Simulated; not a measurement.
# BaAlGeH: a line through a two-coordinate scan

Method: DFT PBE, scalar-relativistic, plane waves, PAW.

### 1 The system as given

It takes space group P3m1 (No. 156, trigonal). Conventional cell: a = 4.371 Å, b = 4.371 Å, c = 5.242 Å, α = 90.00°, β = 90.00°, γ = 120.00°. Ba (site symmetry 3m) has 3 H at 2.61 Å as nearest neighbours. Around Al (site symmetry 3m) lie 1 H at 1.74 Å. Ge (site symmetry 3m) is surrounded by 3 Al at 2.57 Å. H (site symmetry 3m) has 1 Al at 1.74 Å as nearest neighbours.

Coordinates:

```cif
data_structure
_symmetry_space_group_name_H-M 'P3m1'
_symmetry_Int_Tables_number 156
_cell_length_a 4.3714
_cell_length_b 4.3714
_cell_length_c 5.2416
_cell_angle_alpha 90.000
_cell_angle_beta 90.000
_cell_angle_gamma 120.000
_cell_volume 86.74
loop_
_atom_site_label
_atom_site_type_symbol
_atom_site_symmetry_multiplicity
_atom_site_Wyckoff_symbol
_atom_site_fract_x
_atom_site_fract_y
_atom_site_fract_z
_atom_site_occupancy
Ba1 Ba 1 a 0.00000 0.00000 0.00012 1
Al1 Al 1 c 0.66667 0.33333 0.54095 1
Ge1 Ge 1 b 0.33333 0.66667 0.45103 1
H1 H 1 c 0.66667 0.33333 0.87280 1
```

This cell was relaxed beforehand with the same method: volume 21.69 Å³/atom, gap on the mesh 0.79 eV.

### 2 The scan

The energy is mapped over volume and the cell's shape.

First coordinate, volume per atom: 7 values from 19.08 to 24.29 Å³. Second coordinate, c/a of the conventional cell: 7 values from 1.000 to 1.438.

Nothing else is relaxed (fractional coordinates fixed). Energies count from the relaxed crystal. Points are written as (first, second).

### 3 The run at (19.08 Å³, 1.438)

File input.yaml:

```yaml
crystal:
  lattice:
    - [3.942512065, 0.0, 0.0]
    - [-1.9712560325, 3.414315603, 0.0]
    - [0.0, 0.0, 5.6709093543]
  atoms:
    - { symbol: Ba, position: [0.0, 0.0, 0.0001200456] }
    - { symbol: Al, position: [0.6666666667, 0.3333333333, 0.5409453615] }
    - { symbol: Ge, position: [0.3333333333, 0.6666666667, 0.4510347848] }
    - { symbol: H, position: [0.6666666667, 0.3333333333, 0.8727998081] }
basis:
  ecutwfc: 520.0
kpoints:
  mp_grid: { grid: [9, 9, 6] }
hamiltonian:
  xc: pbe
scf:
  occupations: { method: gaussian, width: 0.05 }
output:
  forces: true
  stress: true
  eigenvalues: true
```

The run is started by

```bash
> dft run input.yaml --threads 1 --pin off --max-ram 2048MiB --backend cpu --events-out ev --progress --plain --runs-dir out
```

**Question.** How long does this run take on 1 thread of Arm Neoverse V2, shared host, and how much memory does it need?

About 12 s, with a peak of 0.39 GiB.
